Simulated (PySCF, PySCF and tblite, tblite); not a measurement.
# C5H8F2S: a path driven as ring inversion, and NMR exchange, part 3 of 3

PySCF and tblite. Atoms count from 0. The steps go on from the part before.

## 18. Single-point energy, saddle of leg 1: B3LYP/pcSseg-1 in dichloromethane

Job settings and geometry (Å):

```
{"job": {"kind": "sp", "xc": "B3LYP", "basis": "pcSseg-1", "solvent": "dichloromethane", "pop": false}, "charge": 0, "multiplicity": 1}
F     -1.964428     0.646268     0.886483
C     -1.344089     0.103085    -0.208916
F     -2.298614     0.161888    -1.189212
C     -0.179084     0.999788    -0.592969
C      0.932004     0.879095     0.444972
C      1.733775    -0.384198     0.216138
S      0.710405    -1.908096     0.181910
C     -1.038625    -1.362285     0.083273
H     -0.561181     2.020751    -0.643956
H      0.176313     0.708992    -1.583106
H      1.606542     1.733701     0.366953
H      0.496739     0.883600     1.446772
H      2.252086    -0.339323    -0.742885
H      2.464524    -0.541984     1.008384
H     -1.506019    -1.629842     1.032465
H     -1.480347    -1.971440    -0.706306
```

Log:

```text
coarse grid: 14192 points
cycle   1  E = -793.0293000329  dE =  9.642e-01  |g| = 7.622e-01  |ddm| = 3.578e+00
cycle   2  E = -792.9286595034  dE =  1.006e-01  |g| = 1.136e+00  |ddm| = 1.111e+00
cycle   3  E = -793.1291063741  dE = -2.004e-01  |g| = 8.145e-02  |ddm| = 6.504e-01
cycle   4  E = -793.1302509519  dE = -1.145e-03  |g| = 3.988e-02  |ddm| = 9.233e-02
cycle   5  E = -793.1305978097  dE = -3.469e-04  |g| = 7.142e-03  |ddm| = 3.524e-02
cycle   6  E = -793.1306093380  dE = -1.153e-05  |g| = 1.944e-03  |ddm| = 9.708e-03
cycle   7  E = -793.1306100241  dE = -6.861e-07  |g| = 4.945e-04  |ddm| = 2.229e-03
final grid: 133976 points
cycle   8  E = -793.2010031197  dE = -4.499e-05  |g| = 7.759e-03  |ddm| = 2.682e-02
cycle   9  E = -793.2009902912  dE =  1.283e-05  |g| = 1.150e-02  |ddm| = 1.325e-02
cycle  10  E = -793.2010151830  dE = -2.489e-05  |g| = 7.569e-04  |ddm| = 7.820e-03
cycle  11  E = -793.2010152784  dE = -9.539e-08  |g| = 2.375e-04  |ddm| = 7.937e-04
cycle  12  E = -793.2010152894  dE = -1.102e-08  |g| = 6.210e-05  |ddm| = 2.134e-04
cycle  13  E = -793.2010152902  dE = -8.140e-10  |g| = 1.740e-05  |ddm| = 7.304e-05
converged SCF energy = -793.2010152902
```

Wall time 11 s (1 thread of INTEL XEON PLATINUM 8581C at 2.10GHz, shared host); peak memory 0.71 GiB.

Key values: HOMO -6.23 eV, LUMO 0.88 eV; dipole 2.64 D.

**Single-point energy, minimum 1: B3LYP/pcSseg-1 in dichloromethane**

Job settings and geometry (Å):

```
{"job": {"kind": "sp", "xc": "B3LYP", "basis": "pcSseg-1", "solvent": "dichloromethane", "pop": false}, "charge": 0, "multiplicity": 1}
F     -2.162491     0.643490     0.681919
C     -1.371560     0.104491    -0.301495
F     -2.189010     0.036058    -1.390710
C     -0.204505     1.043085    -0.586814
C      0.901354     0.836288     0.445749
C      1.676320    -0.456193     0.199863
S      0.647724    -1.761907    -0.571729
C     -0.952870    -1.296851     0.136664
H     -0.580670     2.066519    -0.557899
H      0.162299     0.834001    -1.593127
H      1.598376     1.674563     0.406499
H      0.453636     0.827377     1.441959
H      2.489135    -0.299303    -0.507989
H      2.089491    -0.853731     1.126876
H     -0.892107    -1.336335     1.224571
H     -1.680483    -2.028554    -0.211474
```

Log:

```text
coarse grid: 14192 points
cycle   1  E = -793.0348725354  dE =  9.784e-01  |g| = 7.553e-01  |ddm| = 3.611e+00
cycle   2  E = -792.9395238224  dE =  9.535e-02  |g| = 1.116e+00  |ddm| = 1.084e+00
cycle   3  E = -793.1325066131  dE = -1.930e-01  |g| = 8.036e-02  |ddm| = 6.315e-01
cycle   4  E = -793.1335913140  dE = -1.085e-03  |g| = 4.032e-02  |ddm| = 9.234e-02
cycle   5  E = -793.1339460783  dE = -3.548e-04  |g| = 7.125e-03  |ddm| = 3.660e-02
cycle   6  E = -793.1339573772  dE = -1.130e-05  |g| = 2.087e-03  |ddm| = 1.018e-02
cycle   7  E = -793.1339581970  dE = -8.198e-07  |g| = 5.151e-04  |ddm| = 2.395e-03
final grid: 133976 points
cycle   8  E = -793.2056694000  dE = -4.702e-05  |g| = 8.156e-03  |ddm| = 2.975e-02
cycle   9  E = -793.2056544987  dE =  1.490e-05  |g| = 1.229e-02  |ddm| = 1.401e-02
cycle  10  E = -793.2056825667  dE = -2.807e-05  |g| = 7.540e-04  |ddm| = 8.380e-03
cycle  11  E = -793.2056826653  dE = -9.855e-08  |g| = 2.392e-04  |ddm| = 8.652e-04
cycle  12  E = -793.2056826765  dE = -1.126e-08  |g| = 6.209e-05  |ddm| = 2.194e-04
cycle  13  E = -793.2056826773  dE = -8.206e-10  |g| = 1.557e-05  |ddm| = 7.346e-05
converged SCF energy = -793.2056826773
```

Run time: 11 s. Hardware: 1 thread of INTEL XEON PLATINUM 8581C at 2.10GHz, shared host; peak memory 0.69 GiB.

In short: HOMO -6.38 eV, LUMO 0.76 eV; dipole 3.11 D.

## 19. Single-point energy, saddle of leg 2: B3LYP/pcSseg-1 in dichloromethane

Job settings and geometry (Å):

```
{"job": {"kind": "sp", "xc": "B3LYP", "basis": "pcSseg-1", "solvent": "dichloromethane", "pop": false}, "charge": 0, "multiplicity": 1}
F     -1.831166     0.488590     1.053023
C     -1.341440     0.077526    -0.158778
F     -2.411343     0.179476    -1.003277
C     -0.246653     1.030731    -0.617353
C      0.974358     0.958747     0.298882
C      1.589656    -0.446217     0.380396
S      0.759510    -1.644244    -0.711879
C     -0.906746    -1.384977    -0.048858
H     -0.657026     2.041662    -0.615539
H      0.019692     0.763016    -1.641110
H      1.716605     1.666279    -0.071750
H      0.677606     1.279253     1.299430
H      2.631309    -0.449941     0.066407
H      1.529920    -0.849939     1.391409
H     -0.919651    -1.691878     0.998218
H     -1.584630    -2.018083    -0.619222
```

Log:

```text
coarse grid: 14192 points
cycle   1  E = -793.0325952026  dE =  9.821e-01  |g| = 7.571e-01  |ddm| = 3.625e+00
cycle   2  E = -792.9365713134  dE =  9.602e-02  |g| = 1.118e+00  |ddm| = 1.095e+00
cycle   3  E = -793.1308404662  dE = -1.943e-01  |g| = 8.017e-02  |ddm| = 6.390e-01
cycle   4  E = -793.1319153063  dE = -1.075e-03  |g| = 4.057e-02  |ddm| = 9.199e-02
cycle   5  E = -793.1322752715  dE = -3.600e-04  |g| = 7.078e-03  |ddm| = 3.703e-02
cycle   6  E = -793.1322863730  dE = -1.110e-05  |g| = 2.099e-03  |ddm| = 1.020e-02
cycle   7  E = -793.1322872065  dE = -8.335e-07  |g| = 5.292e-04  |ddm| = 2.456e-03
final grid: 133976 points
cycle   8  E = -793.2029813797  dE = -4.422e-05  |g| = 7.576e-03  |ddm| = 2.982e-02
cycle   9  E = -793.2029685588  dE =  1.282e-05  |g| = 1.134e-02  |ddm| = 1.335e-02
cycle  10  E = -793.2029929673  dE = -2.441e-05  |g| = 7.482e-04  |ddm| = 7.955e-03
cycle  11  E = -793.2029930633  dE = -9.604e-08  |g| = 2.245e-04  |ddm| = 8.643e-04
cycle  12  E = -793.2029930730  dE = -9.697e-09  |g| = 6.241e-05  |ddm| = 2.149e-04
cycle  13  E = -793.2029930739  dE = -8.349e-10  |g| = 1.580e-05  |ddm| = 7.439e-05
converged SCF energy = -793.2029930739
```

It took 11 s on 1 thread of INTEL XEON PLATINUM 8581C at 2.10GHz, shared host; peak memory 0.68 GiB.

In short: HOMO -6.39 eV, LUMO 0.73 eV; dipole 2.46 D.

**Single-point energy, minimum 2: B3LYP/pcSseg-1 in dichloromethane**

Job settings and geometry (Å):

```
{"job": {"kind": "sp", "xc": "B3LYP", "basis": "pcSseg-1", "solvent": "dichloromethane", "pop": false}, "charge": 0, "multiplicity": 1}
F     -1.425862     0.270582     1.320406
C     -1.267429     0.023910    -0.016042
F     -2.513795     0.233292    -0.541820
C     -0.289219     1.023813    -0.617272
C      1.047856     1.024636     0.132753
C      1.474213    -0.379762     0.557567
S      0.883097    -1.629749    -0.624341
C     -0.881953    -1.439012    -0.227706
H     -0.743926     2.014551    -0.582858
H     -0.144205     0.744050    -1.661999
H      1.803390     1.463947    -0.519040
H      0.966849     1.644774     1.027265
H      2.556951    -0.475606     0.595707
H      1.059586    -0.647022     1.529884
H     -1.112569    -2.014919     0.670299
H     -1.442557    -1.842839    -1.069478
```

Log:

```text
coarse grid: 14192 points
cycle   1  E = -793.0329956077  dE =  9.857e-01  |g| = 7.574e-01  |ddm| = 3.620e+00
cycle   2  E = -792.9362539007  dE =  9.674e-02  |g| = 1.120e+00  |ddm| = 1.094e+00
cycle   3  E = -793.1315975561  dE = -1.953e-01  |g| = 8.085e-02  |ddm| = 6.410e-01
cycle   4  E = -793.1326888136  dE = -1.091e-03  |g| = 4.081e-02  |ddm| = 9.269e-02
cycle   5  E = -793.1330520416  dE = -3.632e-04  |g| = 7.126e-03  |ddm| = 3.711e-02
cycle   6  E = -793.1330632363  dE = -1.119e-05  |g| = 2.114e-03  |ddm| = 1.022e-02
cycle   7  E = -793.1330640849  dE = -8.486e-07  |g| = 5.451e-04  |ddm| = 2.435e-03
final grid: 133976 points
cycle   8  E = -793.2040618632  dE = -4.841e-05  |g| = 8.238e-03  |ddm| = 3.107e-02
cycle   9  E = -793.2040470988  dE =  1.476e-05  |g| = 1.242e-02  |ddm| = 1.416e-02
cycle  10  E = -793.2040746968  dE = -2.760e-05  |g| = 7.449e-04  |ddm| = 8.373e-03
cycle  11  E = -793.2040747962  dE = -9.939e-08  |g| = 2.376e-04  |ddm| = 8.853e-04
cycle  12  E = -793.2040748076  dE = -1.139e-08  |g| = 5.910e-05  |ddm| = 2.139e-04
cycle  13  E = -793.2040748083  dE = -7.365e-10  |g| = 1.479e-05  |ddm| = 7.131e-05
converged SCF energy = -793.2040748083
```

Wall time 11 s (1 thread of INTEL XEON PLATINUM 8581C at 2.10GHz, shared host); peak memory 0.69 GiB.

This run: HOMO -6.39 eV, LUMO 0.69 eV; dipole 1.79 D.

## 20. Single-point energy, saddle of leg 3: B3LYP/pcSseg-1 in dichloromethane

Job settings and geometry (Å):

```
{"job": {"kind": "sp", "xc": "B3LYP", "basis": "pcSseg-1", "solvent": "dichloromethane", "pop": false}, "charge": 0, "multiplicity": 1}
F     -2.584812     0.162164     0.077070
C     -1.308920    -0.025069    -0.384103
F     -1.425583     0.122753    -1.742061
C     -0.420676     1.088723     0.144489
C      1.025227     0.844784    -0.275072
C      1.666173    -0.192737     0.621442
S      0.743258    -1.778399     0.683386
C     -0.892118    -1.461710    -0.086464
H     -0.512211     1.123882     1.231507
H     -0.798205     2.025492    -0.268849
H      1.052937     0.523061    -1.318569
H      1.596288     1.771421    -0.192752
H      2.667174    -0.452761     0.279412
H      1.724018     0.172589     1.647938
H     -1.618102    -1.896378     0.601866
H     -0.914448    -2.027817    -1.019240
```

Log:

```text
coarse grid: 14192 points
cycle   1  E = -793.0294263604  dE =  9.647e-01  |g| = 7.622e-01  |ddm| = 3.579e+00
cycle   2  E = -792.9286821959  dE =  1.007e-01  |g| = 1.136e+00  |ddm| = 1.110e+00
cycle   3  E = -793.1292275255  dE = -2.005e-01  |g| = 8.139e-02  |ddm| = 6.500e-01
cycle   4  E = -793.1303695156  dE = -1.142e-03  |g| = 3.990e-02  |ddm| = 9.227e-02
cycle   5  E = -793.1307169435  dE = -3.474e-04  |g| = 7.145e-03  |ddm| = 3.527e-02
cycle   6  E = -793.1307284827  dE = -1.154e-05  |g| = 1.946e-03  |ddm| = 9.716e-03
cycle   7  E = -793.1307291699  dE = -6.872e-07  |g| = 4.955e-04  |ddm| = 2.230e-03
final grid: 133976 points
cycle   8  E = -793.2010000938  dE = -4.647e-05  |g| = 7.584e-03  |ddm| = 2.791e-02
cycle   9  E = -793.2009877283  dE =  1.237e-05  |g| = 1.130e-02  |ddm| = 1.277e-02
cycle  10  E = -793.2010113961  dE = -2.367e-05  |g| = 7.015e-04  |ddm| = 7.615e-03
cycle  11  E = -793.2010114771  dE = -8.101e-08  |g| = 2.391e-04  |ddm| = 7.546e-04
cycle  12  E = -793.2010114885  dE = -1.136e-08  |g| = 5.989e-05  |ddm| = 2.082e-04
cycle  13  E = -793.2010114892  dE = -7.512e-10  |g| = 1.662e-05  |ddm| = 7.204e-05
converged SCF energy = -793.2010114892
```

It took 11 s on 1 thread of INTEL XEON PLATINUM 8581C at 2.10GHz, shared host; peak memory 0.69 GiB.

In short: HOMO -6.23 eV, LUMO 0.88 eV; dipole 2.64 D.

## 21. Second level: B3LYP/pcSseg-1 + D3(BJ), IEF-PCM dichloromethane

Job settings and geometry (Å):

```
{"job": {"smiles": "FC1(F)CCCSC1", "charge": 0, "mult": 1, "motion": "ring", "what": "6-membered ring", "atoms": [1, 3, 4, 5, 6, 7], "ring": [1, 3, 4, 5, 6, 7], "study": "path", "level": {"kind": "nmr", "xc": "B3LYP", "basis": "pcSseg-1", "wide": true, "solvent": "dichloromethane"}, "fields": [60, 90, 200], "first": 3, "seed": 740, "kind": "pathvar"}, "charge": 0, "multiplicity": 1}
F     -1.828832     0.487977     1.121248
C     -1.342985     0.087386    -0.086153
F     -2.411512     0.204676    -0.941367
C     -0.241937     1.035027    -0.547952
C      0.996093     0.943488     0.341363
C      1.604905    -0.448215     0.309271
S      0.474729    -1.661406     1.062660
C     -0.942829    -1.379966    -0.035322
H     -0.648004     2.048192    -0.529034
H      0.004148     0.781495    -1.581320
H      1.734851     1.670368    -0.002615
H      0.723024     1.193157     1.368729
H      1.822254    -0.769687    -0.710640
H      2.516110    -0.494499     0.902708
H     -1.769158    -1.970012     0.360130
H     -0.698454    -1.719038    -1.043116
```

Log:

```text
stationary points (kcal/mol above the start)
  n  kind          group   xTB      DFT    lowest mode
  0  minimum      C1       0.00     0.00     107.2
  1  saddle       C1       5.75     8.44    -128.7
  2  intermediate C1       2.50     5.09      59.9
  3  saddle       C1       3.01     6.82     -55.5
  4  intermediate C1       2.50     6.00      71.6
  5  saddle       C1       5.75     8.44    -128.5
  6  minimum      C1       0.00     0.00     107.2

GFN2-xTB energies: T/K, barrier G, reaction G (kcal/mol), k forward, k back (1/s)
 150.00     5.64    -0.00   1.88e+04   1.88e+04
 200.00     5.71    -0.00   2.38e+06   2.38e+06
 250.00     5.81    -0.00   4.34e+07   4.34e+07
 298.15     5.92    -0.00   2.82e+08   2.82e+08
 350.00     6.06    -0.00   1.19e+09   1.18e+09
 400.00     6.21    -0.00   3.31e+09   3.31e+09
 500.00     6.55    -0.00   1.38e+10   1.38e+10

B3LYP/pcSseg-1 + D3(BJ) energies: T/K, barrier G, reaction G (kcal/mol), k forward, k back (1/s)
 150.00     7.89    -0.00         10         10
 200.00     7.96    -0.00    8.3e+03   8.29e+03
 250.00     8.06    -0.00   4.66e+05   4.65e+05
 298.15     8.17    -0.00   6.23e+06   6.23e+06
 350.00     8.31    -0.00   4.56e+07   4.55e+07
 400.00     8.46    -0.00   1.89e+08   1.89e+08
 500.00     8.80    -0.00   1.37e+09   1.37e+09

B3LYP/pcSseg-1 + D3(BJ), IEF-PCM dichloromethane energies: T/K, barrier G, reaction G (kcal/mol), k forward, k back (1/s)
 150.00     8.33    -0.00       2.32       2.32
 200.00     8.40    -0.00   2.75e+03   2.75e+03
 250.00     8.49    -0.00   1.91e+05   1.91e+05
 298.15     8.60    -0.00   2.94e+06   2.93e+06
 350.00     8.74    -0.00   2.38e+07   2.38e+07
 400.00     8.89    -0.00   1.07e+08   1.07e+08
 500.00     9.23    -0.00   8.61e+08    8.6e+08
```

Wall time 3.3 min (1 thread of INTEL XEON PLATINUM 8581C at 2.10GHz, shared host); peak memory 0.91 GiB. This counts the runs that the step sums up.

Barriers by level (kcal/mol; entropies in cal/(mol K)). 

| level | ΔE‡ | with zero-point | ΔH‡ | ΔS‡ | ΔG‡ (298 K) | ΔE of reaction | k at 298 K (1/s) | effective ΔG‡ |
| --- | --- | --- | --- | --- | --- | --- | --- | --- |
| GFN2-xTB | 5.76 | 5.61 | 5.25 | -2.3 | 5.92 | 0.00 | 2.8e+08 | 5.92 |
| B3LYP/pcSseg-1 + D3(BJ) | 8.01 | 7.86 | 7.50 | -2.3 | 8.17 | 0.00 | 6.2e+06 | 8.18 |
| B3LYP/pcSseg-1 + D3(BJ), IEF-PCM dichloromethane | 8.44 | 8.29 | 7.93 | -2.3 | 8.60 | 0.00 | 2.9e+06 | 8.63 |

## 22. Summary of results

The summary covers parts 1 to 3.

| quantity | value |
| --- | --- |
| barrier (B3LYP/pcSseg-1 + D3(BJ)) | ΔE‡ 8.0, ΔG‡(298 K) 8.2 kcal/mol |
| barrier (GFN2-xTB) | ΔE‡ 5.8 kcal/mol |
| rate at 298 K | 6.2e+06 s⁻¹ |
| end of the path | the start, renumbered or mirrored |
| coalescence of 19F F0 | 200 K at 200 MHz |

In words: The barrier is 8.0 kcal/mol at the DFT level (xTB: 5.8); with thermal terms and the count of paths the DFT value gives a rate of 6.2e+06 s⁻¹ at 298 K. An error of 1.4 kcal/mol changes that rate tenfold. The 19F lines of F0 and its partners, 3895 Hz apart at 200 MHz, merge at 200 K, so by this path alone the exchange at 298 K is fast for them; other paths were not followed. It was not proven that each saddle links the two ends. B3LYP/pcSseg-1 + D3(BJ), IEF-PCM dichloromethane moves the barrier from 8.0 to 8.4 kcal/mol.

Hardware for the timed runs behind this: one thread of Intel Xeon Platinum 8581C. The machines were shared with other jobs.
